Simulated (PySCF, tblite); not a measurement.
**C5H9GaO: geometry, infrared bands and NMR shifts**

Wanted: the infrared bands and NMR shifts of C5H9GaO (`C[C@@]1([O][GaH2])C=CC1`), by calculation.

The runs use tblite 0.8.0 and PySCF 2.14.0, with density-fitted response routines of our own; the level of theory stands in each step. All values are computed, except where a source is named. Atoms count from 0, in the outputs and in this text.

### 1 The molecule as given

16 atoms, charge 0, multiplicity 1; geometry from: force field or distance geometry start.

Bonds of the start (Å): C0–C1 1.50, C1–O2 1.42, O2–Ga3 1.77, C1–C4 1.46, C4–C5 1.33, C5–C6 1.46, C6–C1 1.49, C0–H7 1.12, C0–H8 1.09, C0–H9 1.11, Ga3–H10 1.49, Ga3–H11 1.69, C4–H12 1.08, C5–H13 1.10, C6–H14 1.11, C6–H15 1.13.

### 2 Geometry optimisation with GFN2-xTB

What the job is given:

```
{"job": {"kind": "relax", "xc": "GFN2-xTB", "basis": "xTB"}, "charge": 0, "multiplicity": 1}
C     -0.830400    -1.192500    -0.368700
C     -0.214300     0.062100     0.175500
O      0.796900    -0.275300     1.107900
Ga     2.055400    -1.239400     0.326000
C      0.211700     1.063700    -0.798400
C     -0.717800     1.910300    -0.370700
C     -1.244600     1.020800     0.663600
H     -0.766500    -1.944300     0.462000
H     -0.324400    -1.603300    -1.239200
H     -1.889900    -0.999600    -0.621700
H      2.896200    -1.708900    -0.814800
H      3.308800    -1.106400     1.452300
H      0.976600     1.066500    -1.558200
H     -0.945100     2.929300    -0.714900
H     -2.300200     0.695300     0.556700
H     -1.020100     1.330800     1.731200
```

Run with:

```sh
> OMP_NUM_THREADS=1 python probes_run.py task.json out
```

The driver reads the jobs from task.json and runs them one after another.

What it wrote:

```text
step      E/eV     max force
  0    -557.37380    2.997
  1    -557.71438    2.346
  2    -557.88138    1.721
  3    -558.04384    1.616
  4    -558.12302    1.275
  5    -558.22977    0.767
  6    -558.30783    0.746
  7    -558.35490    0.471
  8    -558.37235    0.274
  9    -558.38094    0.239
 10    -558.39111    0.289
 11    -558.40113    0.258
 12    -558.40842    0.220
 13    -558.41455    0.209
 14    -558.42278    0.260
 15    -558.43411    0.316
 16    -558.44516    0.289
 17    -558.45190    0.162
 18    -558.45515    0.125
 19    -558.45780    0.163
 20    -558.46116    0.153
 21    -558.46434    0.159
 22    -558.46736    0.116
 23    -558.47081    0.178
 24    -558.47529    0.200
 25    -558.48044    0.191
 26    -558.48537    0.171
 27    -558.48963    0.139
 28    -558.49349    0.161
 29    -558.49711    0.152
 30    -558.50043    0.146
 31    -558.50406    0.150
 32    -558.50914    0.242
 33    -558.51578    0.289
 34    -558.52210    0.246
 35    -558.52611    0.155
 36    -558.52848    0.115
 37    -558.53079    0.139
 38    -558.53351    0.177
 39    -558.53599    0.147
 40    -558.53781    0.104
 41    -558.53912    0.206
 42    -558.54126    0.168
 43    -558.54383    0.120
 44    -558.54650    0.140
 45    -558.54835    0.148
 46    -558.55027    0.108
 47    -558.55166    0.083
 48    -558.55274    0.069
 49    -558.55354    0.066
 50    -558.55415    0.064
 51    -558.55464    0.049
 52    -558.55508    0.045
 53    -558.55549    0.056
 54    -558.55592    0.062
 55    -558.55636    0.063
 56    -558.55681    0.065
 57    -558.55729    0.057
 58    -558.55791    0.071
 59    -558.55889    0.092
 60    -558.56047    0.122
 61    -558.56272    0.139
 62    -558.56535    0.122
 63    -558.56777    0.117
 64    -558.56928    0.097
 65    -558.57032    0.104
 66    -558.57111    0.093
 67    -558.57176    0.069
 68    -558.57235    0.077
 69    -558.57289    0.067
 70    -558.57325    0.063
 71    -558.57358    0.051
 72    -558.57390    0.040
 73    -558.57419    0.039
 74    -558.57451    0.032
 75    -558.57474    0.026
 76    -558.57487    0.023
 77    -558.57496    0.019
 78    -558.57506    0.021
 79    -558.57518    0.020
 80    -558.57527    0.015
 81    -558.57531    0.012
 82    -558.57534    0.012
 83    -558.57539    0.014
 84    -558.57545    0.020
 85    -558.57552    0.019
 86    -558.57557    0.015
 87    -558.57560    0.014
 88    -558.57563    0.012
 89    -558.57566    0.013
 90    -558.57569    0.012
 91    -558.57571    0.012
 92    -558.57573    0.011
 93    -558.57576    0.010
 94    -558.57579    0.014
 95    -558.57583    0.012
 96    -558.57587    0.011
 97    -558.57593    0.060
 98    -558.57600    0.126
 99    -558.57690    0.181
100    -558.57617    0.180
101    -558.57781    0.184
102    -558.57807    0.089
103    -558.58019    0.046
104    -558.58088    0.054
105    -558.58090    0.076
106    -558.58135    0.026
107    -558.58145    0.022
108    -558.58156    0.026
109    -558.58171    0.031
110    -558.58186    0.058
111    -558.58207    0.042
112    -558.58226    0.028
113    -558.58235    0.030
114    -558.58246    0.027
115    -558.58268    0.026
116    -558.58287    0.034
117    -558.58304    0.029
118    -558.58315    0.023
119    -558.58322    0.018
120    -558.58329    0.021
121    -558.58336    0.020
122    -558.58346    0.022
123    -558.58356    0.022
124    -558.58363    0.021
125    -558.58367    0.017
126    -558.58370    0.016
127    -558.58373    0.014
128    -558.58376    0.013
129    -558.58379    0.014
130    -558.58382    0.010
131    -558.58385    0.010
132    -558.58386    0.008
```

Relaxation path: (not every step is listed)

| step | energy from step 0 (eV) | largest force (eV/Å) |
| --- | --- | --- |
| 0 | 0.0000 | 2.9970 |
| 1 | -0.3406 | 2.3461 |
| 2 | -0.5076 | 1.7213 |
| 3 | -0.6700 | 1.6159 |
| 4 | -0.7492 | 1.2748 |
| 5 | -0.8560 | 0.7667 |
| 6 | -0.9340 | 0.7464 |
| 7 | -0.9811 | 0.4715 |
| 8 | -0.9986 | 0.2742 |
| 19 | -1.0840 | 0.1633 |
| 30 | -1.1266 | 0.1457 |
| 41 | -1.1653 | 0.2063 |
| 52 | -1.1813 | 0.0455 |
| 63 | -1.1940 | 0.1172 |
| 74 | -1.2007 | 0.0324 |
| 85 | -1.2017 | 0.0192 |
| 96 | -1.2021 | 0.0110 |
| 107 | -1.2077 | 0.0219 |
| 118 | -1.2094 | 0.0229 |
| 127 | -1.2099 | 0.0136 |
| 128 | -1.2100 | 0.0128 |
| 129 | -1.2100 | 0.0136 |
| 130 | -1.2100 | 0.0105 |
| 131 | -1.2101 | 0.0099 |
| 132 | -1.2101 | 0.0081 |

Close pairs (by a distance rule), those that changed most:

| bond | before (Å) | after (Å) | change (Å) |
| --- | --- | --- | --- |
| Ga3–H11 | 1.690 | 1.556 | -0.134 |
| C1–C6 | 1.490 | 1.564 | +0.075 |
| O2–Ga3 | 1.768 | 1.698 | -0.070 |
| C1–C4 | 1.461 | 1.517 | +0.057 |
| Ga3–H10 | 1.493 | 1.537 | +0.044 |
| C6–H15 | 1.134 | 1.092 | -0.042 |
| C5–C6 | 1.462 | 1.503 | +0.040 |
| C0–H7 | 1.122 | 1.089 | -0.033 |

The final coordinates are the input of the step that follows.

### 3 Harmonic vibrations with GFN2-xTB

What the job is given:

```
{"job": {"kind": "ir", "xc": "GFN2-xTB", "basis": "xTB"}, "charge": 0, "multiplicity": 1}
C     -1.148282    -1.224231    -0.640324
C     -0.196724    -0.101460    -0.251514
O      1.074467    -0.622070     0.017131
Ga     2.489726    -0.975163     0.885952
C     -0.201217     1.100072    -1.177851
C     -0.697833     1.920176    -0.258585
C     -0.751662     0.884519     0.828756
H     -1.225337    -1.935696     0.180514
H     -0.759251    -1.741361    -1.514762
H     -2.131712    -0.822051    -0.868398
H      3.489119    -1.730836    -0.003662
H      2.713970    -0.584916     2.375275
H      0.107566     1.197487    -2.202131
H     -0.982104     2.957180    -0.255248
H     -1.738231     0.644775     1.222677
H     -0.050093     1.042517     1.650759
```

What it wrote:

```text
mode    cm-1     km/mol
  1      33.8      2.10
  2      56.3      3.09
  3      98.1      0.21
  4     179.6      1.02
  5     202.2      0.15
  6     306.1      0.76
  7     318.6      6.88
  8     393.3     62.58
  9     407.6    143.15
 10     408.5     26.92
 11     447.0      6.46
 12     514.4     11.17
 13     694.1    258.67
 14     748.5     15.60
 15     791.6     13.34
 16     820.8      0.06
 17     893.9      4.19
 18     909.8      7.38
 19     953.8      6.39
 20    1005.5     51.12
 21    1012.4      1.97
 22    1036.7      8.05
 23    1063.5     15.55
 24    1133.3      6.23
 25    1185.8    177.16
 26    1190.6      4.34
 27    1228.4     17.73
 28    1274.3     55.88
 29    1385.7      6.38
 30    1436.2      3.13
 31    1472.4      2.47
 32    1484.0      1.29
 33    1656.7     83.07
 34    1658.1    422.51
 35    1760.4    313.03
 36    2948.6     44.42
 37    2988.7     34.50
 38    3014.4     30.31
 39    3032.5     16.80
 40    3041.6     31.29
 41    3109.2     37.31
 42    3130.5     52.41
```

Which atoms move in the most intense modes:

| cm⁻¹ | km/mol | atoms |
| --- | --- | --- |
| 393 | 62.6 | H10 45 %, H11 45 % |
| 408 | 143.2 | H11 39 %, H10 31 %, O2 13 % |
| 694 | 258.7 | H10 48 %, H11 48 % |
| 1186 | 177.2 | C1 59 %, O2 12 % |
| 1274 | 55.9 | C1 46 %, C4 15 % |
| 1657 | 83.1 | C5 37 %, C4 37 %, H11 20 % |
| 1658 | 422.5 | H11 78 % |
| 1760 | 313.0 | H10 98 % |

### 4 NMR shieldings: PBE0/pcSseg-1

Settings changed since step 3:

```diff
@@ -1,2 +1,2 @@
-{"job": {"kind": "ir", "xc": "GFN2-xTB", "basis": "xTB"}, "charge": 0, "multiplicity": 1}
+{"job": {"kind": "nmr", "xc": "PBE0", "basis": "pcSseg-1"}, "charge": 0, "multiplicity": 1}
 C     -1.148282    -1.224231    -0.640324
```

With the program's defaults for keys left out, this is: GIAO PBE0/pcSseg-1 NMR shielding, non-relativistic, gas phase.

What it wrote:

```text
coarse grid: 60744 points
cycle   1  E = -2194.9761376745  dE =  4.714e-01  |g| = 1.223e+00  |ddm| = 3.726e+00
cycle   2  E = -2194.4441835399  dE =  5.320e-01  |g| = 2.041e+00  |ddm| = 2.039e+00
cycle   3  E = -2195.1212358698  dE = -6.771e-01  |g| = 4.417e-01  |ddm| = 1.701e+00
cycle   4  E = -2195.1574237418  dE = -3.619e-02  |g| = 8.912e-02  |ddm| = 3.633e-01
cycle   5  E = -2195.1583304143  dE = -9.067e-04  |g| = 3.170e-02  |ddm| = 8.652e-02
cycle   6  E = -2195.1585295178  dE = -1.991e-04  |g| = 1.196e-02  |ddm| = 3.206e-02
cycle   7  E = -2195.1585633223  dE = -3.380e-05  |g| = 2.775e-03  |ddm| = 1.132e-02
cycle   8  E = -2195.1585646951  dE = -1.373e-06  |g| = 7.306e-04  |ddm| = 2.403e-03
final grid: 128888 points
cycle   9  E = -2195.1585563694  dE =  3.963e-08  |g| = 9.865e-04  |ddm| = 2.474e-03
cycle  10  E = -2195.1585560552  dE =  3.142e-07  |g| = 1.501e-03  |ddm| = 2.083e-03
cycle  11  E = -2195.1585565894  dE = -5.342e-07  |g| = 2.169e-04  |ddm| = 1.349e-03
cycle  12  E = -2195.1585565995  dE = -1.013e-08  |g| = 1.612e-05  |ddm| = 1.566e-04
cycle  13  E = -2195.1585565996  dE = -4.138e-11  |g| = 8.116e-06  |ddm| = 2.190e-05
converged SCF energy = -2195.1585565996

GIAO shielding tensors (ppm)
atom      isotropic    diamagn.    paramagn.     s11        s22        s33       span
  0 C      155.959     246.316     -90.357    132.953    151.096    183.829     50.876
  1 C      102.240     237.661    -135.421     82.092     89.022    135.606     53.514
  2 O      157.667     403.045    -245.378     39.398    117.376    316.228    276.830
  3 Ga    1374.047    2640.415   -1266.368   1238.370   1280.860   1602.913    364.543
  4 C       31.398     253.121    -221.723    -73.654     31.495    136.353    210.007
  5 C       43.172     256.118    -212.946    -76.072     42.971    162.618    238.689
  6 C      137.348     250.423    -113.075    117.229    138.767    156.050     38.821
  7 H       30.121      29.824       0.297     27.211     28.401     34.752      7.541
  8 H       29.820      29.319       0.501     26.658     28.039     34.763      8.104
  9 H       30.402      29.627       0.775     26.697     28.378     36.130      9.433
 10 H       26.422      28.434      -2.012     20.109     20.968     38.190     18.081
 11 H       25.906      28.057      -2.151     20.184     20.416     37.118     16.933
 12 H       25.105      32.432      -7.327     24.359     25.372     25.585      1.226
 13 H       25.245      31.509      -6.264     23.812     25.176     26.747      2.935
 14 H       29.036      30.858      -1.821     26.239     27.926     32.945      6.706
 15 H       28.890      31.246      -2.356     25.713     29.133     31.825      6.112
```

Wall time 52 s (1 thread of Arm Neoverse N1, shared host); peak memory 0.98 GiB.

The references, computed at this level on geometries of the same kind, shield at (ppm): ¹H TMS 31.72, ¹³C TMS 186.9, ¹⁷O H2O 336.1. Their shielding less the atom's gives the shift. The references are single molecules in the gas phase, so shifts against H2O, NH3, PH3, H3PO4 or CFCl3 are not on the usual liquid scales and can be off by tens of ppm. Atoms listed in one row are averaged.

| atoms | environment | σ (ppm) | δ (ppm) |
| --- | --- | --- | --- |
| C4 | alkene CH | 31.4 | 155.5 |
| C5 | alkene CH | 43.2 | 143.8 |
| C1 | allylic fully substituted sp3 carbon bonded to O | 102.2 | 84.7 |
| C6 | allylic sp3 CH2 | 137.3 | 49.6 |
| C0 | methyl carbon | 156.0 | 31.0 |
| H12 | hydrogen on an alkene CH | 25.11 | 6.61 |
| H13 | hydrogen on an alkene CH | 25.25 | 6.47 |
| H10, H11 | hydrogen on a Ga bonded to O | 26.16 | 5.55 |
| H15 | hydrogen on an allylic sp3 CH2 | 28.89 | 2.83 |
| H14 | hydrogen on an allylic sp3 CH2 | 29.04 | 2.68 |
| H7, H8, H9 | hydrogen on a methyl carbon | 30.11 | 1.60 |
| O2 | oxygen bonded to C, Ga | 157.7 | 178.4 |
| Ga3 | Ga bonded to O, 2 H | 1374 | – |

The run also stored atomic charges by several schemes (e):

| atoms | Mulliken | IAO | Hirshfeld | ESP fit |
| --- | --- | --- | --- | --- |
| C0 | -0.16 | -0.43 | -0.13 | -0.65 |
| C1 | -0.02 | 0.26 | 0.09 | 0.66 |
| O2 | -0.75 | -0.59 | -0.28 | -0.55 |
| Ga3 | 0.69 | 0.68 | 0.47 | 0.82 |
| C4 | -0.02 | -0.17 | -0.06 | -0.45 |
| C5 | -0.15 | -0.14 | -0.04 | -0.01 |
| C6 | -0.08 | -0.28 | -0.09 | -0.26 |

Mayer bond orders: C0–C1 1.01, C1–O2 0.79, O2–Ga3 0.87, C1–C4 0.97, C4–C5 1.79, C5–C6 1.04, C6–C1 0.98.

Ring of atoms C1, C4, C5, C6: NICS(0) 0.9, NICS(1) -1.9, NICS(1)zz 1.2 ppm (means of both faces; NICS(1) differs between them: -3.0 and -0.8).

### 5 What came out

| quantity | value |
| --- | --- |
| strongest single infrared mode (GFN2-xTB) | 1658 cm⁻¹, 423 km/mol |
| zero-point energy (GFN2-xTB) | 73.5 kcal/mol |
| ¹³C shifts against TMS (PBE0/pcSseg-1) | 155.5, 143.8, 84.7, 49.6, 31.0 ppm |
| ¹H shifts against TMS (PBE0/pcSseg-1, means over atoms taken as alike) | 6.61, 6.47, 5.55, 2.83, 2.68, 1.60 ppm |
| ¹⁷O shifts against H2O (PBE0/pcSseg-1) | 178.4 ppm |
| shieldings of Ga (PBE0/pcSseg-1) | Ga3 1374.0 ppm |

What this shows: Relaxing lowered the energy by 1.210 eV in 132 steps; the close pair that moved most is Ga3–H11, from 1.690 to 1.556 Å. All 42 modes are real, so the xTB geometry is a minimum. Unscaled tight-binding wavenumbers are off by several per cent, some by more. Its intensities can rank the bands wrongly. At PBE0/pcSseg-1: Shielding is most anisotropic at Ga3 (span 365 ppm, paramagnetic term -1266 ppm). Spin-orbit coupling is left out, which matters for shieldings and couplings at and beside the heavy atoms.
